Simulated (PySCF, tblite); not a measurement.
**C₇H₁₀AsB: geometry, infrared bands and NMR shifts**

Wanted: the infrared bands and NMR shifts of C₇H₁₀AsB (`C#C/C=C\CC(=C)B[AsH2]`), by calculation.

Computed with tblite 0.8.0 and PySCF 2.14.0, with density-fitted response routines of our own, on a single molecule in the gas phase. Atoms count from 0, in the outputs and in this text.

## Step 1: The molecule as given

19 atoms, charge 0, multiplicity 1; geometry from: force field or distance geometry start.

Bonds of the start (Å): C0–C1 1.20, C1–C2 1.44, C2–C3 1.32, C3–C4 1.52, C4–C5 1.51, C5–C6 1.34, C5–B7 1.59, B7–As8 2.04, C0–H9 1.07, C2–H10 1.09, C3–H11 1.08, C4–H12 1.11, C4–H13 1.11, C6–H14 1.09, C6–H15 1.08, B7–H16 1.18, As8–H17 1.56, As8–H18 1.57.

## Step 2: Relaxing the molecule with GFN2-xTB

The job: settings as JSON, then the geometry in Å.

```
{"job": {"kind": "relax", "xc": "GFN2-xTB", "basis": "xTB"}, "charge": 0, "multiplicity": 1}
C     -3.454400     1.701200     0.697800
C     -2.768200     1.326800    -0.215400
C     -1.917000     0.862100    -1.283400
C     -0.843700     0.115800    -1.096800
C     -0.398400    -0.340300     0.287100
C      0.872900    -1.145400     0.193600
C      0.826900    -2.480300     0.126700
B      2.285400    -0.415000     0.120000
As     2.441700     1.614700     0.060700
H     -4.081200     2.037900     1.497300
H     -2.194200     1.151100    -2.297800
H     -0.269800    -0.194600    -1.954500
H     -1.210500    -0.940600     0.759300
H     -0.232000     0.548500     0.925500
H     -0.128800    -2.997000     0.156700
H      1.727400    -3.079900     0.060300
H      3.270400    -1.057700     0.042700
H      3.974900     1.558000     0.327600
H      2.088600     1.743700     1.585100
```

On the command line:

```sh
$ OMP_NUM_THREADS=1 python probes_run.py task.json out
```

One launch serves the whole session: the jobs run in the order shown.

Standard output:

```text
step      E/eV     max force
  0    -640.09299    1.367
  1    -640.14416    2.074
  2    -640.17939    1.446
  3    -640.21215    0.621
  4    -640.22498    0.251
  5    -640.23159    0.252
  6    -640.23715    0.217
  7    -640.24172    0.184
  8    -640.24450    0.110
  9    -640.24598    0.090
 10    -640.24696    0.077
 11    -640.24780    0.071
 12    -640.24865    0.075
 13    -640.24964    0.096
 14    -640.25090    0.098
 15    -640.25233    0.089
 16    -640.25373    0.093
 17    -640.25501    0.084
 18    -640.25629    0.095
 19    -640.25776    0.097
 20    -640.25954    0.111
 21    -640.26153    0.116
 22    -640.26368    0.139
 23    -640.26608    0.151
 24    -640.26864    0.131
 25    -640.27119    0.177
 26    -640.27371    0.188
 27    -640.27639    0.160
 28    -640.27934    0.134
 29    -640.28202    0.110
 30    -640.28381    0.108
 31    -640.28496    0.081
 32    -640.28598    0.075
 33    -640.28698    0.077
 34    -640.28780    0.082
 35    -640.28850    0.100
 36    -640.28936    0.100
 37    -640.29061    0.100
 38    -640.29214    0.095
 39    -640.29351    0.095
 40    -640.29458    0.082
 41    -640.29560    0.090
 42    -640.29726    0.118
 43    -640.29929    0.118
 44    -640.30136    0.086
 45    -640.30303    0.087
 46    -640.30439    0.077
 47    -640.30559    0.074
 48    -640.30686    0.078
 49    -640.30812    0.088
 50    -640.30929    0.086
 51    -640.31034    0.076
 52    -640.31136    0.088
 53    -640.31244    0.074
 54    -640.31382    0.084
 55    -640.31480    0.064
 56    -640.31550    0.051
 57    -640.31597    0.052
 58    -640.31646    0.052
 59    -640.31703    0.055
 60    -640.31768    0.060
 61    -640.31832    0.066
 62    -640.31898    0.071
 63    -640.31979    0.088
 64    -640.32081    0.091
 65    -640.32181    0.075
 66    -640.32266    0.063
 67    -640.32342    0.061
 68    -640.32438    0.086
 69    -640.32540    0.068
 70    -640.32624    0.053
 71    -640.32671    0.051
 72    -640.32714    0.057
 73    -640.32760    0.053
 74    -640.32826    0.053
 75    -640.32877    0.050
 76    -640.32926    0.059
 77    -640.32974    0.056
 78    -640.33026    0.057
 79    -640.33078    0.061
 80    -640.33121    0.058
 81    -640.33158    0.050
 82    -640.33200    0.065
 83    -640.33252    0.078
 84    -640.33305    0.072
 85    -640.33346    0.045
 86    -640.33374    0.042
 87    -640.33400    0.033
 88    -640.33423    0.034
 89    -640.33442    0.039
 90    -640.33460    0.044
 91    -640.33483    0.042
 92    -640.33511    0.042
 93    -640.33540    0.039
 94    -640.33564    0.035
 95    -640.33580    0.023
 96    -640.33594    0.026
 97    -640.33609    0.026
 98    -640.33624    0.027
 99    -640.33637    0.022
100    -640.33646    0.015
101    -640.33653    0.018
102    -640.33659    0.016
103    -640.33664    0.016
104    -640.33670    0.022
105    -640.33676    0.084
106    -640.33686    0.033
107    -640.33696    0.036
108    -640.33715    0.029
109    -640.33727    0.046
110    -640.33756    0.055
111    -640.33779    0.040
112    -640.33800    0.034
113    -640.33822    0.036
114    -640.33860    0.059
115    -640.33917    0.081
116    -640.33980    0.069
117    -640.34029    0.061
118    -640.34063    0.052
119    -640.34096    0.059
120    -640.34182    0.084
121    -640.34342    0.107
122    -640.34586    0.188
123    -640.34840    0.173
124    -640.35095    0.144
125    -640.35176    0.197
126    -640.35464    0.160
127    -640.35653    0.214
128    -640.35916    0.210
129    -640.36235    0.097
130    -640.36539    0.131
131    -640.36701    0.111
132    -640.36845    0.130
133    -640.37062    0.118
134    -640.37389    0.122
135    -640.37338    0.268
136    -640.37602    0.397
137    -640.37769    0.115
138    -640.37882    0.065
139    -640.37942    0.070
140    -640.38003    0.065
141    -640.38060    0.055
142    -640.38097    0.056
143    -640.38140    0.055
144    -640.38170    0.052
145    -640.38191    0.050
146    -640.38217    0.063
147    -640.38240    0.041
148    -640.38257    0.036
149    -640.38272    0.037
150    -640.38290    0.048
151    -640.38311    0.040
152    -640.38341    0.043
153    -640.38375    0.039
154    -640.38399    0.039
155    -640.38414    0.021
156    -640.38423    0.023
157    -640.38432    0.028
158    -640.38443    0.033
159    -640.38457    0.045
160    -640.38476    0.047
161    -640.38507    0.050
162    -640.38550    0.047
163    -640.38597    0.056
164    -640.38641    0.064
165    -640.38691    0.056
166    -640.38758    0.055
167    -640.38848    0.048
168    -640.38939    0.063
169    -640.38996    0.051
170    -640.39022    0.059
171    -640.39052    0.045
172    -640.39077    0.031
173    -640.39103    0.031
174    -640.39107    0.018
175    -640.39112    0.016
176    -640.39116    0.017
177    -640.39122    0.017
178    -640.39131    0.027
179    -640.39141    0.033
180    -640.39150    0.030
181    -640.39158    0.022
182    -640.39165    0.021
183    -640.39173    0.021
184    -640.39183    0.025
185    -640.39197    0.032
186    -640.39217    0.037
187    -640.39246    0.043
188    -640.39284    0.053
189    -640.39325    0.050
190    -640.39364    0.039
191    -640.39401    0.045
192    -640.39438    0.047
193    -640.39468    0.055
194    -640.39498    0.041
195    -640.39527    0.053
196    -640.39569    0.056
197    -640.39608    0.105
198    -640.39677    0.121
199    -640.39773    0.125
200    -640.39887    0.118
201    -640.39779    0.149
202    -640.40023    0.088
203    -640.40088    0.089
204    -640.40240    0.145
205    -640.40304    0.074
206    -640.40465    0.099
207    -640.40745    0.177
208    -640.40950    0.112
209    -640.41077    0.187
210    -640.41227    0.177
211    -640.41445    0.099
212    -640.41562    0.202
213    -640.41666    0.086
214    -640.41741    0.092
215    -640.41821    0.066
216    -640.41859    0.208
217    -640.41923    0.090
218    -640.41987    0.133
219    -640.42052    0.051
220    -640.42117    0.070
221    -640.42169    0.083
222    -640.42217    0.153
223    -640.42264    0.060
224    -640.42309    0.037
225    -640.42368    0.072
226    -640.42389    0.133
227    -640.42447    0.067
228    -640.42483    0.037
229    -640.42517    0.055
230    -640.42535    0.044
231    -640.42547    0.055
232    -640.42550    0.038
233    -640.42559    0.020
234    -640.42563    0.031
235    -640.42569    0.020
236    -640.42577    0.017
237    -640.42580    0.018
238    -640.42587    0.015
239    -640.42593    0.027
240    -640.42598    0.011
241    -640.42602    0.020
242    -640.42605    0.019
243    -640.42608    0.014
244    -640.42610    0.009
```

Relaxation path: (not every step is listed)

```
step  energy from step 0 (eV)  largest force (eV/Å)
   0                   0.0000                1.3674
   1                  -0.0512                2.0745
   2                  -0.0864                1.4465
   3                  -0.1192                0.6213
   4                  -0.1320                0.2513
   5                  -0.1386                0.2523
   6                  -0.1442                0.2174
   7                  -0.1487                0.1840
   8                  -0.1515                0.1104
  31                  -0.1920                0.0813
  54                  -0.2208                0.0842
  77                  -0.2368                0.0560
 100                  -0.2435                0.0153
 123                  -0.2554                0.1728
 146                  -0.2892                0.0633
 169                  -0.2970                0.0512
 192                  -0.3014                0.0475
 215                  -0.3252                0.0665
 238                  -0.3329                0.0154
 239                  -0.3329                0.0272
 240                  -0.3330                0.0112
 241                  -0.3330                0.0205
 242                  -0.3331                0.0194
 243                  -0.3331                0.0145
 244                  -0.3331                0.0093
```

Close pairs (by a distance rule), those that changed most:

```
   bond  before (Å)  after (Å)  change (Å)
As8–H18       1.570      1.502      -0.068
As8–H17       1.557      1.503      -0.055
 B7–As8       2.037      1.992      -0.045
  C5–B7       1.592      1.548      -0.044
  C1–C2       1.443      1.410      -0.032
  C3–C4       1.524      1.496      -0.028
 C4–H12       1.115      1.094      -0.021
  C0–H9       1.070      1.051      -0.019
```

The final coordinates are the input of the step that follows.

## Step 3: Vibrational analysis with GFN2-xTB

The job: settings as JSON, then the geometry in Å.

```
{"job": {"kind": "ir", "xc": "GFN2-xTB", "basis": "xTB"}, "charge": 0, "multiplicity": 1}
C     -1.796884     2.648618     0.372926
C     -1.771816     1.754213    -0.431634
C     -1.729343     0.712656    -1.381735
C     -1.261313    -0.507960    -1.121556
C     -0.695777    -0.941383     0.193719
C      0.794905    -1.159317     0.033180
C      1.273270    -2.406771     0.002012
B      1.748039     0.059667    -0.020460
As     1.420201     1.754212     0.973876
H     -1.855785     3.439281     1.062621
H     -2.113847     0.963591    -2.362785
H     -1.250686    -1.254248    -1.905407
H     -1.181225    -1.870095     0.508091
H     -0.880813    -0.164202     0.942408
H      0.645930    -3.275660     0.143396
H      2.324015    -2.603494    -0.136827
H      2.712140    -0.015469    -0.689456
H      2.782096     1.752437     1.608772
H      0.827090     1.123174     2.201397
```

Standard output:

```text
mode    cm-1     km/mol
  1      20.4      0.15
  2      69.0      1.80
  3      74.5      0.92
  4      97.5      0.28
  5     136.4      0.14
  6     153.3      0.13
  7     205.6      1.11
  8     247.1      1.12
  9     290.3      0.86
 10     309.3      0.08
 11     398.5      0.71
 12     441.5      2.15
 13     480.6     12.40
 14     519.8     10.95
 15     558.9     27.14
 16     576.9      9.33
 17     617.0     33.06
 18     675.3      6.50
 19     685.5      3.29
 20     703.0     27.64
 21     746.8     28.64
 22     775.8     10.02
 23     853.6      0.25
 24     906.7     13.54
 25     908.1      3.62
 26     939.1      7.20
 27     964.0      2.20
 28     983.4     10.77
 29    1006.8    240.79
 30    1047.2     21.86
 31    1062.2      5.96
 32    1138.0      2.45
 33    1222.1      5.16
 34    1252.8     14.91
 35    1265.3      3.49
 36    1343.3     10.07
 37    1414.4      0.88
 38    1452.9      3.95
 39    1630.0     12.54
 40    1667.7     12.32
 41    1894.2    505.72
 42    1899.5    887.84
 43    2235.6      2.63
 44    2582.5    146.24
 45    2940.3     30.15
 46    2945.3     35.73
 47    3037.9     19.52
 48    3059.7     29.35
 49    3061.4     63.14
 50    3103.9     41.70
 51    3369.2      8.82
```

Which atoms move in the most intense modes:

```
cm⁻¹  km/mol               atoms
 617    33.1             H9 69 %
1007   240.8  H18 45 %, H17 44 %
1894   505.7  H17 60 %, H18 39 %
1900   887.8  H18 60 %, H17 39 %
2582   146.2            H16 92 %
2945    35.7            H12 90 %
3061    63.1            H11 75 %
3104    41.7            H15 87 %
```

## Step 4: Shielding tensors: PBE0/pcSseg-1

Same as in step 3 but for these lines:

```diff
@@ -1,2 +1,2 @@
-{"job": {"kind": "ir", "xc": "GFN2-xTB", "basis": "xTB"}, "charge": 0, "multiplicity": 1}
+{"job": {"kind": "nmr", "xc": "PBE0", "basis": "pcSseg-1"}, "charge": 0, "multiplicity": 1}
 C     -1.796884     2.648618     0.372926
```

Method: GIAO PBE0/pcSseg-1 NMR shielding, non-relativistic, gas phase.

Standard output:

```text
coarse grid: 73496 points
cycle   1  E = -2532.3809407640  dE =  2.898e-01  |g| = 7.706e-01  |ddm| = 4.192e+00
cycle   2  E = -2532.3898161055  dE = -8.875e-03  |g| = 5.834e-01  |ddm| = 9.764e-01
cycle   3  E = -2532.4352395855  dE = -4.542e-02  |g| = 1.335e-01  |ddm| = 5.921e-01
cycle   4  E = -2532.4384907777  dE = -3.251e-03  |g| = 6.342e-02  |ddm| = 1.814e-01
cycle   5  E = -2532.4395022459  dE = -1.011e-03  |g| = 1.609e-02  |ddm| = 6.081e-02
cycle   6  E = -2532.4395675860  dE = -6.534e-05  |g| = 5.340e-03  |ddm| = 1.837e-02
cycle   7  E = -2532.4395739388  dE = -6.353e-06  |g| = 2.134e-03  |ddm| = 5.713e-03
final grid: 156464 points
cycle   8  E = -2532.4395594726  dE =  3.521e-06  |g| = 4.370e-03  |ddm| = 6.247e-03
cycle   9  E = -2532.4395421268  dE =  1.735e-05  |g| = 9.356e-03  |ddm| = 9.673e-03
cycle  10  E = -2532.4395642557  dE = -2.213e-05  |g| = 6.379e-04  |ddm| = 6.513e-03
cycle  11  E = -2532.4395643631  dE = -1.074e-07  |g| = 8.086e-05  |ddm| = 6.099e-04
cycle  12  E = -2532.4395643649  dE = -1.814e-09  |g| = 2.214e-05  |ddm| = 1.074e-04
cycle  13  E = -2532.4395643650  dE = -1.160e-10  |g| = 4.051e-06  |ddm| = 2.202e-05
converged SCF energy = -2532.4395643650

GIAO shielding tensors (ppm)
atom      isotropic    diamagn.    paramagn.     s11        s22        s33       span
  0 C       89.628     257.273    -167.645     29.114     46.947    192.824    163.710
  1 C       98.772     258.341    -159.569      3.023      9.068    284.226    281.202
  2 C       72.783     255.667    -182.884    -24.450     88.262    154.538    178.988
  3 C       29.732     258.290    -228.559   -102.295     39.847    151.643    253.938
  4 C      140.992     246.845    -105.853    124.734    137.882    160.361     35.626
  5 C       22.005     260.016    -238.011    -98.986     -1.828    166.830    265.816
  6 C       51.840     252.126    -200.286    -45.135     53.331    147.325    192.460
  7 B        3.254     190.999    -187.745    -98.360    -11.360    119.482    217.842
  8 As    1761.245    2878.972   -1117.726   1564.306   1770.057   1949.373    385.067
  9 H       28.606      33.872      -5.265     24.273     26.422     35.124     10.852
 10 H       26.154      27.742      -1.588     22.460     27.392     28.611      6.152
 11 H       25.570      31.736      -6.166     22.789     25.181     28.740      5.951
 12 H       28.788      32.214      -3.426     25.885     27.026     33.454      7.569
 13 H       27.091      32.890      -5.799     25.173     25.954     30.146      4.973
 14 H       25.717      31.012      -5.295     21.958     25.465     29.728      7.770
 15 H       26.040      30.117      -4.078     23.317     24.738     30.064      6.747
 16 H       22.518      30.371      -7.853     14.342     25.529     27.683     13.341
 17 H       28.540      29.424      -0.884     21.198     22.914     41.509     20.311
 18 H       28.560      31.493      -2.932     21.568     25.564     38.550     16.982
```

It took 2.8 min on 1 thread of AMD EPYC, shared host; peak memory 1 GiB.

Shifts follow as δ = σ(reference) − σ, with reference shieldings (ppm) from runs at the same level and on the same kind of geometry: 1H TMS 31.72, 13C TMS 186.9, 11B BF3·OEt2 100.1, 75As AsH3 1989. The references are single molecules in the gas phase. Shifts against hydride references such as AlH4− lie on their own scale. Atoms listed in one row are averaged.

```
   atoms                           environment  σ (ppm)  δ (ppm)
      C5       fully substituted alkene carbon     22.0    164.9
      C3                             alkene CH     29.7    157.2
      C6                  terminal =CH2 carbon     51.8    135.1
      C2                             alkene CH     72.8    114.1
      C0                terminal alkyne carbon     89.6     97.3
      C1                         alkyne carbon     98.8     88.2
      C4                       allylic sp3 CH2    141.0     45.9
     H16   hydrogen on a boron bonded to C, As    22.52     9.20
     H11              hydrogen on an alkene CH    25.57     6.15
     H14    hydrogen on a terminal =CH2 carbon    25.72     6.00
     H15    hydrogen on a terminal =CH2 carbon    26.04     5.68
     H10              hydrogen on an alkene CH    26.15     5.56
H12, H13        hydrogen on an allylic sp3 CH2    27.94     3.78
H17, H18    hydrogen on an arsenic bonded to B    28.55     3.17
      H9  hydrogen on a terminal alkyne carbon    28.61     3.11
      B7              boron bonded to C, As, H      3.3     96.8
     As8              arsenic bonded to B, 2 H     1761      227
```

The run also stored atomic charges by several schemes (e):

```
atoms  Mulliken    IAO  Hirshfeld  ESP fit
   C0     -0.32  -0.23      -0.10    -0.57
   C1      0.22  -0.03      -0.04     0.25
   C2     -0.13  -0.18      -0.05    -0.35
   C3     -0.14  -0.11      -0.02    -0.04
   C4     -0.11  -0.26      -0.07    -0.18
   C5     -0.47  -0.09      -0.06    -0.07
   C6     -0.08  -0.27      -0.08    -0.42
   B7      0.33  -0.07       0.08     0.24
  As8     -0.26   0.14       0.07    -0.15
```

Mayer bond orders: C0–C1 2.41, C1–C2 1.11, C2–C3 1.84, C3–C4 1.03, C4–C5 1.02, C5–C6 1.91, C5–B7 0.98, B7–As8 1.09.

## Step 5: Summary of results

```
                                                              quantity                                               value
                             strongest single infrared mode (GFN2-xTB)                               1900 cm⁻¹, 888 km/mol
                                          zero-point energy (GFN2-xTB)                                       85.7 kcal/mol
                                13C shifts against TMS (PBE0/pcSseg-1)    164.9, 157.2, 135.1, 114.1, 97.3, 88.2, 45.9 ppm
1H shifts against TMS (PBE0/pcSseg-1, means over atoms taken as alike)  9.20, 6.15, 6.00, 5.68, 5.56, 3.78, 3.17, 3.11 ppm
                           11B shifts against BF3·OEt2 (PBE0/pcSseg-1)                                            96.8 ppm
                              75As shifts against AsH3 (PBE0/pcSseg-1)                                             227 ppm
```

The optimisation took 244 steps and gained 0.333 eV; among the close pairs (by a distance rule), As8–H18 changed most, from 1.570 to 1.502 Å. All 51 modes are real, so the xTB geometry is a minimum. The strongest single mode, at 1900 cm⁻¹, moves mainly H18 and H17. Unscaled tight-binding wavenumbers are off by several per cent, some by more. Its intensities can rank the bands wrongly. At PBE0/pcSseg-1: The widest tensor belongs to As8: span 385 ppm, with a paramagnetic part of -1118 ppm. Spin-orbit coupling is left out, which matters for shieldings and couplings at and beside the heavy atoms.
